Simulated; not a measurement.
# CuAu3: one candidate structure, part 2 of 3

Aim: relax CuAu3 from this start, A15 type (Pm-3n, No. 223), and see where it ends.

DFT PBE, scalar-relativistic, plane waves, PAW. The steps go on from the part before.

### Step 3. A loose first relaxation

The input, input.yaml:

```yaml
crystal:
  lattice:
    - [5.0899908964, 0.0, 0.0]
    - [0.0, 5.0899908964, 0.0]
    - [0.0, 0.0, 5.0899908964]
  atoms:
    - { symbol: Cu, position: [0.0, 0.0, 0.0] }
    - { symbol: Cu, position: [0.5, 0.5, 0.5] }
    - { symbol: Au, position: [0.0, 0.5, 0.25] }
    - { symbol: Au, position: [0.0, 0.5, 0.75] }
    - { symbol: Au, position: [0.25, 0.0, 0.5] }
    - { symbol: Au, position: [0.75, 0.0, 0.5] }
    - { symbol: Au, position: [0.5, 0.75, 0.0] }
    - { symbol: Au, position: [0.5, 0.25, 0.0] }
basis:
  ecutwfc: 420
kpoints:
  mp_grid: { grid: [4, 4, 4] }
hamiltonian:
  xc: pbe
scf:
  occupations: { method: gaussian, width: 0.1 }
  lower_state_search: "off"
output:
  forces: true
  stress: true
  eigenvalues: true
relax:
  adjacent_minimum: "off"
  f_tol: 0.04
  max_steps: 70
  cell: { stress_tol: 0.4 }
```

Started as:

```
$ dft run input.yaml --threads 1 --pin off --max-ram 2560MiB --backend cpu --events-out ev --progress --plain --runs-dir out
```

Output:

```text
Warning: RAYON_NUM_THREADS=1 ignored (pool sized by the plan → 1); use --threads N
Engine: dft, x86_64-unknown-linux-gnu
Pseudopotentials: kind: paw
Pseudopotential: Cu, paw, valence charge 19, recommended cutoff 420 eV (normal), Cu.paw
Pseudopotential: Au, paw, valence charge 19, recommended cutoff 420 eV (normal), Au.paw
Functional definition: PBE
  parameter kappa = 0.804
  parameter beta = 0.06672455060314922
  exchange = pbe_x(kappa = kappa, mu = beta*pi^2/3)
  correlation = pbe_c(beta = beta)
Crystal: 8 atoms, lattice volume = 131.872 Å³
Basis set: ecut = 420 eV, 2553 PW (Γ), exchange–correlation on 72×72×72 points (8 copies of the dense FFT grid, shifted against one another)
Bands: 92, of which v1, the nominal top of the filled ones, is band 76 counted from 1 (75 counted from 0)
Symmetry: 48 space group operations
Space group: Pm-3n (ITA 223), of the structure as read, at distance tolerance 5.1e-5 Å
k-points: 10 of 64
Non-local potential: Cu, projectors of the file, l = 0: 3, l = 1: 2, l = 2: 3, l = 3: 1
Non-local potential: Au, projectors of the file, l = 0: 3, l = 1: 2, l = 2: 2, l = 3: 1
PAW form: soft (Blöchl's): semilocal exchange-correlation on the pseudo side does not see the compensation charge
PAW one-centre angular grid: Cu, 590 points (default); XC on 64 Gauss nodes
PAW one-centre angular grid: Au, 590 points (default); XC on 64 Gauss nodes
Initial density: superposition of atomic densities (neutral atoms: chi_scale 0, normalization atom), corrected by the library's trained network
Initial wavefunctions: pseudopotential atomic-orbital guess
Functional: x = pbe(κ = 0.804, μ = 0.2195149727645171), c = pbe(β = 0.06672455060314922)
SCF iter   1: F=—  HF=-92145.397045 eV  |F-HF|=—  |Δ(HF+E_count)|=         —  Δρ=3.52e-3  dr2=1.03e-2  ethr=1.77e-3  ⟨swp⟩=5.3  Hψ=2977  notcnv=0  defer=24
preconditioner: auto → Resta (q_TF=auto, 2.794 Å⁻¹)  ε∞=9.8  [insulator: Δε(μ)=0.663 eV  Ē_g=10.238 eV  σ=0.100 eV  W_gap=0.96  n_scr=56 (ndim 8)  ℏωp=30.3 eV  f_vac=0.000  D(μ)=0.96/eV (n_scr^D=0)  ε∞_Penn≈9.8]
SCF iter   2: F=—  HF=-92145.400592 eV  |F-HF|=—  |Δ(HF+E_count)|=   3.55e-3  Δρ=1.70e-3  dr2=2.34e-3  ethr=6.80e-6  ⟨swp⟩=2.2  Hψ=1584  notcnv=0  defer=32
SCF iter   3: F=—  HF=-92145.400580 eV  |F-HF|=—  |Δ(HF+E_count)|=   1.20e-5  Δρ=6.40e-4  dr2=3.34e-4  ethr=1.54e-6  ⟨swp⟩=2.0  Hψ=1301  notcnv=0  defer=32
SCF iter   4: F=—  HF=-92145.400557 eV  |F-HF|=—  |Δ(HF+E_count)|=   2.33e-5  Δρ=1.59e-4  dr2=2.18e-5  ethr=2.20e-7  ⟨swp⟩=2.1  Hψ=1533  notcnv=0  defer=32
SCF iter   5: F=—  HF=-92145.400542 eV  |F-HF|=—  |Δ(HF+E_count)|=   1.47e-5  Δρ=5.04e-5  dr2=3.18e-6  ethr=1.43e-8  ⟨swp⟩=2.0  Hψ=1014  notcnv=0  defer=32
SCF iter   6: F=—  HF=-92145.400542 eV  |F-HF|=—  |Δ(HF+E_count)|=   6.45e-8  Δρ=1.13e-5  dr2=1.95e-7  ethr=2.09e-9  ⟨swp⟩=2.0  Hψ=1276  notcnv=0  defer=32
SCF iter   7: F=-92145.400542 eV  HF=-92145.400542 eV  |F-HF|=6.91e-9  |Δ(HF+E_count)|=   1.83e-8  Δρ=3.30e-6  dr2=1.34e-8  ethr=6.58e-11  ⟨swp⟩=9.0  Hψ=3782  notcnv=0
SCF 1 converged in 7 iterations: F = -92145.400542 eV  dr2 = 1.34e-8
relax step   1: F+E_penalty+E_count = -92145.40054197 eV  Δ(F+E_penalty+E_count) = +0.000e0 eV  max|allowed force component| = 4.315e-17 eV/Å  Δτ_max = 0.0000 Å  P = +6.689 GPa  Ω = 131.872 Å³  (7 SCF iters, dr2 threshold 1.00e-7 eV, accepted)
Crystal: 8 atoms, lattice volume = 145.527 Å³
Basis set: ecut = 420 eV, 2897 PW (Γ), exchange–correlation on 72×72×72 points (8 copies of the dense FFT grid, shifted against one another)
Initial density: handed on by an earlier stage of this run
Initial wavefunctions: those handed on with the density
iter 1 solved again at ethr=1.69e-4 eV; its pass at ethr=3.10e-3 eV (dr2=2.57e-1 eV) is discarded
SCF iter   1: F=—  HF=-92145.447113 eV  |F-HF|=—  |Δ(HF+E_count)|=         —  Δρ=9.84e-3  dr2=2.68e-1  ethr=1.69e-4  ⟨swp⟩=2.0  Hψ=4529  notcnv=0
preconditioner: auto → Resta (q_TF=auto, 2.748 Å⁻¹)  ε∞=10.2  [insulator: Δε(μ)=0.569 eV  Ē_g=9.497 eV  σ=0.100 eV  W_gap=0.95  n_scr=56 (ndim 8)  ℏωp=28.9 eV  f_vac=0.000  D(μ)=0.98/eV (n_scr^D=0)  ε∞_Penn≈10.2]
SCF iter   2: F=—  HF=-92145.400216 eV  |F-HF|=—  |Δ(HF+E_count)|=   4.69e-2  Δρ=5.36e-3  dr2=8.43e-2  ethr=1.69e-4  ⟨swp⟩=1.0  Hψ=920  notcnv=0
SCF iter   3: F=—  HF=-92145.379979 eV  |F-HF|=—  |Δ(HF+E_count)|=   2.02e-2  Δρ=1.53e-3  dr2=3.86e-3  ethr=5.55e-5  ⟨swp⟩=2.2  Hψ=1275  notcnv=0
SCF iter   4: F=—  HF=-92145.379635 eV  |F-HF|=—  |Δ(HF+E_count)|=   3.44e-4  Δρ=1.10e-3  dr2=9.32e-4  ethr=2.54e-6  ⟨swp⟩=2.1  Hψ=1696  notcnv=0
SCF iter   5: F=—  HF=-92145.379387 eV  |F-HF|=—  |Δ(HF+E_count)|=   2.48e-4  Δρ=1.48e-4  dr2=3.09e-5  ethr=6.13e-7  ⟨swp⟩=2.0  Hψ=1570  notcnv=0
SCF iter   6: F=—  HF=-92145.379199 eV  |F-HF|=—  |Δ(HF+E_count)|=   1.89e-4  Δρ=5.09e-5  dr2=3.69e-6  ethr=2.03e-8  ⟨swp⟩=2.1  Hψ=1558  notcnv=0
SCF iter   7: F=-92145.379198 eV  HF=-92145.379198 eV  |F-HF|=1.03e-7  |Δ(HF+E_count)|=   7.40e-7  Δρ=1.12e-5  dr2=1.91e-7  ethr=5.26e-10  ⟨swp⟩=8.4  Hψ=4474  notcnv=0
SCF 2 converged in 7 iterations: F = -92145.379198 eV  dr2 = 1.91e-7
relax step   2: F+E_penalty+E_count = -92145.37919801 eV  Δ(F+E_penalty+E_count) = +2.134e-2 eV  max|allowed force component| = 3.451e-17 eV/Å  Δτ_max = 0.0000 Å  P = -5.700 GPa  Ω = 145.527 Å³  energy of the carried Pulay correction = -5.851e-3 eV  (7 SCF iters, dr2 threshold 8.00e-7 eV, rejected (line search))
Crystal: 8 atoms, lattice volume = 138.417 Å³
Basis set: ecut = 420 eV, 2721 PW (Γ), exchange–correlation on 72×72×72 points (8 copies of the dense FFT grid, shifted against one another)
iter 1 solved again at ethr=3.97e-5 eV; its pass at ethr=3.10e-3 eV (dr2=6.04e-2 eV) is discarded
SCF iter   1: F=—  HF=-92145.537765 eV  |F-HF|=—  |Δ(HF+E_count)|=         —  Δρ=5.00e-3  dr2=6.28e-2  ethr=3.97e-5  ⟨swp⟩=2.0  Hψ=4085  notcnv=0
preconditioner: auto → Resta (q_TF=auto, 2.771 Å⁻¹)  ε∞=10.1  [insulator: Δε(μ)=0.601 eV  Ē_g=9.813 eV  σ=0.100 eV  W_gap=0.96  n_scr=56 (ndim 8)  ℏωp=29.6 eV  f_vac=0.000  D(μ)=0.98/eV (n_scr^D=0)  ε∞_Penn≈10.1]
SCF iter   2: F=—  HF=-92145.526380 eV  |F-HF|=—  |Δ(HF+E_count)|=   1.14e-2  Δρ=2.66e-3  dr2=1.87e-2  ethr=3.97e-5  ⟨swp⟩=1.0  Hψ=920  notcnv=0
SCF iter   3: F=—  HF=-92145.521702 eV  |F-HF|=—  |Δ(HF+E_count)|=   4.68e-3  Δρ=7.98e-4  dr2=1.05e-3  ethr=1.23e-5  ⟨swp⟩=2.0  Hψ=1250  notcnv=0
SCF iter   4: F=—  HF=-92145.521578 eV  |F-HF|=—  |Δ(HF+E_count)|=   1.24e-4  Δρ=5.36e-4  dr2=2.11e-4  ethr=6.94e-7  ⟨swp⟩=2.0  Hψ=1597  notcnv=0
SCF iter   5: F=—  HF=-92145.521511 eV  |F-HF|=—  |Δ(HF+E_count)|=   6.67e-5  Δρ=8.26e-5  dr2=7.81e-6  ethr=1.39e-7  ⟨swp⟩=2.0  Hψ=1596  notcnv=0
SCF iter   6: F=—  HF=-92145.521443 eV  |F-HF|=—  |Δ(HF+E_count)|=   6.85e-5  Δρ=1.47e-5  dr2=3.33e-7  ethr=5.14e-9  ⟨swp⟩=2.7  Hψ=1411  notcnv=0
SCF iter   7: F=—  HF=-92145.521443 eV  |F-HF|=—  |Δ(HF+E_count)|=   2.45e-8  Δρ=4.54e-6  dr2=3.64e-8  ethr=2.19e-10  ⟨swp⟩=2.0  Hψ=1599  notcnv=0
SCF iter   8: F=-92145.521443 eV  HF=-92145.521443 eV  |F-HF|=1.28e-9  |Δ(HF+E_count)|=   1.46e-9  Δρ=8.76e-7  dr2=8.42e-10  ethr=3.37e-12  ⟨swp⟩=4.5  Hψ=3044  notcnv=0
SCF 3 converged in 8 iterations: F = -92145.521443 eV  dr2 = 8.42e-10
relax step   3: F+E_penalty+E_count = -92145.52144292 eV  Δ(F+E_penalty+E_count) = -1.209e-1 eV  max|allowed force component| = 1.012e-16 eV/Å  Δτ_max = 0.0000 Å  P = -0.265 GPa  Ω = 138.417 Å³  energy of the carried Pulay correction = -2.878e-3 eV  (8 SCF iters, accepted)
Initial wavefunctions: pseudopotential atomic-orbital guess (no wavefunctions were taken with the density)
iter 1 solved again at ethr=3.97e-8 eV; its pass at ethr=3.10e-3 eV (dr2=6.04e-5 eV) is discarded
SCF iter   1: F=—  HF=-92145.522385 eV  |F-HF|=—  |Δ(HF+E_count)|=         —  Δρ=5.84e-4  dr2=1.26e-5  ethr=3.97e-8  ⟨swp⟩=3.0  Hψ=5483  notcnv=0
preconditioner: auto → Resta (q_TF=auto, 2.771 Å⁻¹)  ε∞=10.1  [insulator: Δε(μ)=0.615 eV  Ē_g=9.835 eV  σ=0.100 eV  W_gap=0.96  n_scr=56 (ndim 8)  ℏωp=29.6 eV  f_vac=0.000  D(μ)=0.98/eV (n_scr^D=0)  ε∞_Penn≈10.1]
SCF iter   2: F=—  HF=-92145.523658 eV  |F-HF|=—  |Δ(HF+E_count)|=   1.27e-3  Δρ=2.98e-4  dr2=4.09e-6  ethr=8.28e-9  ⟨swp⟩=2.3  Hψ=1344  notcnv=0
SCF iter   3: F=—  HF=-92145.524088 eV  |F-HF|=—  |Δ(HF+E_count)|=   4.31e-4  Δρ=3.16e-5  dr2=2.62e-7  ethr=2.69e-9  ⟨swp⟩=2.0  Hψ=1342  notcnv=0
SCF iter   4: F=—  HF=-92145.524091 eV  |F-HF|=—  |Δ(HF+E_count)|=   2.82e-6  Δρ=4.13e-6  dr2=1.16e-8  ethr=1.72e-10  ⟨swp⟩=2.0  Hψ=1677  notcnv=0
iter 5 did not close the SCF: its close was put off for the readings that it lacked (scf_convergence_deferred on its scf_iter line)
SCF iter   5: F=-92145.524091 eV  HF=-92145.524091 eV  |F-HF|=1.31e-9  |Δ(HF+E_count)|=   1.39e-8  Δρ=1.12e-6  dr2=7.23e-10  ethr=7.65e-12  ⟨swp⟩=2.0  Hψ=1250  notcnv=0
SCF iter   6: F=-92145.524091 eV  HF=-92145.524091 eV  |F-HF|=0.00e0  |Δ(HF+E_count)|=   1.31e-9  Δρ=2.87e-7  dr2=1.08e-10  ethr=1.00e-12  ⟨swp⟩=1.1  Hψ=2668  notcnv=0
SCF 4 converged in 6 iterations: F = -92145.524091 eV  dr2 = 1.08e-10
relax step   4: F+E_penalty+E_count = -92145.52409130 eV  Δ(F+E_penalty+E_count) = -2.648e-3 eV  max|allowed force component| = 5.031e-17 eV/Å  Δτ_max = 0.0000 Å  P = -0.282 GPa  Ω = 138.417 Å³  stress off target by 2.82e-1 GPa  SCF on the basis re-selected at this cell (its energy is not comparable with the rows above)  (6 SCF iters)
basis re-selected at this cell: Δ(F+E_penalty+E_count) = -2.648e-3 eV, ΔP = -0.018 GPa vs the last step (what re-selecting the basis moved, of the pressure what is left beyond the Pulay correction that the steps carried, after the strain that the cell walked since its last selection, with what the two solves' SCF thresholds leave and, on support functions, any second-order correction that the steps lacked; it is no measure of the basis error at this ecutwfc). This SCF's stress stands 2.82e-1 GPa from its target on what of the cell is left free (relax.cell.stress_tol is 4.00e-1 GPa) and its largest allowed force component is 5.03e-17 eV/Å (relax.f_tol is 4.00e-2 eV/Å): within both
SCF converged after 6 iterations
Free energy (F): -92145.524091 eV
Harris-Foulkes:  -92145.524091 eV  (|F-HF|=0.00e0)
Internal energy: -92145.519185 eV  (E = F + TS)
E sigma→0 (E₀):  -92145.521638 eV
Entropy (-TS):   -0.004906 eV (-0.613 meV/atom)
Fermi energy:    17.479712 eV
--- Per-component energies (eV) ---
  E_band       = -2226.146176
  E_kinetic    = 4224.326095
  E_local      = -19926.147813  (includes V_loc(G=0)·N_el)
  E_nonlocal   = 1240.539661
  E_hartree    = 8606.161492
  E_xc         = -1542.275159
  E_vxc        = -1875.780630  (∫ρ·V_xc dr)
  E_paw        = -61580.996056  (= ΣΔE_a)
  E_vpaw       = -3101.415413  (= ΣTr[D̂ρ^β])
  E_aug_tail   = 0.009207  (compensation charges beyond the density's cutoff)
  E_ewald      = -23167.136611
  E_smearing   = -0.004906  (= −TS)
  E_closure    = 0.000000  (closes the sum)
  Σ components = -92145.524091   (vs F -92145.524091, Δ=0.00e0)
--- Forces (eV/Å), atoms counted from 1 ---
  atom   1  Cu     0.00000000     0.00000000     0.00000000
  atom   2  Cu     0.00000000     0.00000000    -0.00000000
  atom   3  Au     0.00000000     0.00000000     0.00000000
  atom   4  Au    -0.00000000    -0.00000000     0.00000000
  atom   5  Au    -0.00000000    -0.00000000    -0.00000000
  atom   6  Au     0.00000000     0.00000000    -0.00000000
  atom   7  Au    -0.00000000     0.00000000     0.00000000
  atom   8  Au     0.00000000    -0.00000000    -0.00000000
  max |Σ_I F_I| component: 1.85e-17 eV/Å
--- Stress (GPa, compression-positive) ---
       -0.282148       0.000000       0.000000
        0.000000      -0.282148       0.000000
        0.000000       0.000000      -0.282148
  P = ⅓ Tr σ = -0.2821 GPa (-2.821 kbar)
--- Band table (eV; the first three rows and the last of 10) ---
  k-point 0: bands = ["-94.3527", "-94.3526", "-87.6677", "-87.6652", "-87.6652", "-87.6452", "-87.6452", "-87.6452", "-51.7453", "-51.7453", "-51.7453", "-51.7453", "-51.7453", "-51.7453", "-39.4128", "-39.4128", "-39.3934", "-39.0982", "-39.0982", "-39.0982", "-39.0526", "-39.0526", "-39.0526", "-39.0442", "-39.0442", "-39.0442", "-39.0313", "-39.0313", "-39.0313", "-39.0109", "-39.0109", "-39.0109", "8.5480", "10.6152", "10.6152", "11.4399", "11.6356", "11.6356", "11.6356", "11.9708", "12.4441", "12.4441", "12.4441", "12.8054", "13.1967", "13.1967", "13.1967", "13.2420", "13.2420", "14.0010", "14.0010", "14.0010", "14.5694", "14.5694", "14.5694", "14.7362", "14.7362", "15.0162", "15.0162", "15.0162", "15.0308", "15.0308", "15.0308", "15.0706", "15.0706", "15.6593", "15.6593", "15.7968", "15.7968", "15.7968", "15.9892", "15.9892", "15.9892", "17.9672", "17.9672", "18.3011", "18.3011", "18.3011", "19.4010", "22.5202", "22.5202", "22.7215", "24.0732", "24.0732", "24.0732", "24.1965", "24.1965", "24.1965", "24.8634", "24.8634", "24.8634", "27.6182"]
  k-point 1: bands = ["-94.3526", "-94.3526", "-87.6669", "-87.6654", "-87.6627", "-87.6482", "-87.6452", "-87.6452", "-51.7453", "-51.7453", "-51.7453", "-51.7453", "-51.7453", "-51.7453", "-39.4112", "-39.4034", "-39.3482", "-39.0962", "-39.0962", "-39.0912", "-39.0720", "-39.0569", "-39.0559", "-39.0559", "-39.0423", "-39.0404", "-39.0404", "-39.0337", "-39.0337", "-39.0332", "-39.0110", "-39.0110", "8.9570", "10.4993", "10.9357", "11.3332", "11.6901", "11.7733", "11.7733", "12.1219", "12.4108", "12.5967", "12.5967", "12.8274", "12.8274", "12.8892", "12.9713", "13.1809", "13.5019", "13.5957", "14.1169", "14.1169", "14.2625", "14.4618", "14.4618", "14.8041", "14.8427", "14.8622", "14.8912", "14.9837", "14.9837", "15.1158", "15.2027", "15.2027", "15.2121", "15.6237", "15.7915", "15.7915", "15.8553", "15.8616", "15.9756", "15.9756", "15.9821", "15.9864", "17.9788", "18.4222", "18.4222", "18.8037", "20.2965", "20.9489", "21.7940", "22.0634", "22.0634", "23.1125", "24.3562", "24.3562", "25.2866", "25.7844", "26.2595", "26.8199", "26.8199", "27.4151"]
  k-point 2: bands = ["-94.3526", "-94.3526", "-87.6661", "-87.6661", "-87.6555", "-87.6555", "-87.6452", "-87.6452", "-51.7453", "-51.7453", "-51.7453", "-51.7453", "-51.7453", "-51.7453", "-39.4070", "-39.4070", "-39.2108", "-39.2108", "-39.0943", "-39.0943", "-39.0746", "-39.0746", "-39.0568", "-39.0568", "-39.0413", "-39.0413", "-39.0377", "-39.0377", "-39.0336", "-39.0336", "-39.0112", "-39.0112", "9.9103", "9.9103", "11.1302", "11.1302", "11.9385", "11.9385", "11.9689", "11.9689", "12.4603", "12.4603", "12.9189", "12.9189", "12.9495", "12.9495", "13.0695", "13.0695", "13.6168", "13.6168", "13.7316", "13.7316", "13.9818", "13.9818", "14.4573", "14.4573", "14.7317", "14.7317", "15.0938", "15.0938", "15.2022", "15.2022", "15.2109", "15.2109", "15.3449", "15.3449", "15.4863", "15.4863", "15.8107", "15.8107", "15.9459", "15.9459", "16.2446", "16.2446", "18.3133", "18.3133", "18.5338", "18.5338", "19.7835", "19.7835", "21.0054", "21.0054", "24.3595", "24.3595", "24.6097", "24.6097", "25.7353", "25.7353", "26.3294", "26.3294", "26.4309", "26.4309"]
  k-point 9: bands = ["-94.3526", "-94.3526", "-87.6556", "-87.6556", "-87.6556", "-87.6556", "-87.6556", "-87.6556", "-51.7453", "-51.7453", "-51.7453", "-51.7453", "-51.7453", "-51.7453", "-39.2120", "-39.2120", "-39.2120", "-39.2120", "-39.2120", "-39.2120", "-39.0825", "-39.0825", "-39.0553", "-39.0553", "-39.0553", "-39.0553", "-39.0553", "-39.0553", "-39.0435", "-39.0435", "-39.0435", "-39.0435", "12.0797", "12.0797", "12.0797", "12.0797", "12.0797", "12.0797", "12.2875", "12.2875", "12.8485", "12.8485", "12.8485", "12.8485", "12.8485", "12.8485", "13.1557", "13.1557", "13.1557", "13.1557", "13.2258", "13.2258", "13.2258", "13.2258", "13.2258", "13.2258", "14.5824", "14.5824", "14.5824", "14.5824", "14.5824", "14.5824", "15.6055", "15.6055", "15.6055", "15.6055", "15.6055", "15.6055", "15.8826", "15.8826", "15.8826", "15.8826", "16.3990", "16.3990", "16.3990", "16.3990", "16.3990", "16.3990", "17.1398", "17.1398", "26.8936", "26.8936", "26.8936", "26.8936", "26.8936", "26.8936", "27.2701", "27.2701", "28.6403", "28.6403", "28.6403", "28.6403"]
--- Relaxed structure (3 steps of the walk, 2 accepted, 1 SCFs on fresh bases) ---
  F+E_penalty+E_count = -92145.52409130 eV   max|allowed force component| = 5.031e-17 eV/Å   (the final SCF, on the basis selected at the relaxed cell)
  cell:  # Å, volume = 138.4165 Å³
    - [5.172843372321195, -1.925929944387236e-34, 0.0]
    - [-1.925929944387236e-34, 5.172843372321195, 0.0]
    - [0.0, 0.0, 5.172843372321195]
  atoms:
    - { symbol: Cu, position: [1.9737871028676003e-35, 3.17776644330634e-36, -9.484031633123571e-37] }
    - { symbol: Cu, position: [0.49999999999999994, 0.49999999999999994, 0.49999999999999994] }
    - { symbol: Au, position: [-1.652315381277308e-35, 0.49999999999999994, 0.24999999999999997] }
    - { symbol: Au, position: [-1.6769492296750316e-35, 0.49999999999999994, 0.75] }
    - { symbol: Au, position: [0.24999999999999997, -5.296277405510565e-36, 0.49999999999999994] }
    - { symbol: Au, position: [0.75, 7.316252974123903e-36, 0.49999999999999994] }
    - { symbol: Au, position: [0.49999999999999994, 0.75, -1.6012001458520314e-37] }
    - { symbol: Au, position: [0.49999999999999994, 0.24999999999999997, 1.4164462828691047e-36] }
```

Run time: 12 s. Hardware: 1 thread of AMD EPYC 9B45 (Zen 5), shared host; peak memory 0.5 GiB.

Step by step:

| step | E - E(step 1) (eV/cell) | largest force component (eV/Å) | pressure (GPa) | volume (Å³) |
| --- | --- | --- | --- | --- |
| 1 | 0.0000 | 0.0000 | 6.69 | 131.87 |
| 2 | 0.0213 | 0.0000 | -5.70 | 145.53 |
| 3 | -0.1209 | 0.0000 | -0.26 | 138.42 |
| 4 | -0.1235 | 0.0000 | -0.28 | 138.42 |

Step 1 is the start. Step 4 repeats the geometry before it on a plane-wave basis chosen anew for that cell, so its energy need not be comparable with the rows above. Step 2 was tried and not accepted.

|  | before | after | change |
| --- | --- | --- | --- |
| a (Å) | 5.090 | 5.173 | +1.6 % |
| b (Å) | 5.090 | 5.173 | +1.6 % |
| c (Å) | 5.090 | 5.173 | +1.6 % |
| volume (Å³/atom) | 16.48 | 17.30 | +5.0 % |
| shortest distance (Å) | 2.545 | 2.586 | +1.6 % |
| space group (0.01 Å) | Pm-3n | Pm-3n | same |

Forces and stress were held to the start's 48 operations: a distortion of lower symmetry was not tested.

(Continued in part 3 of 3.)
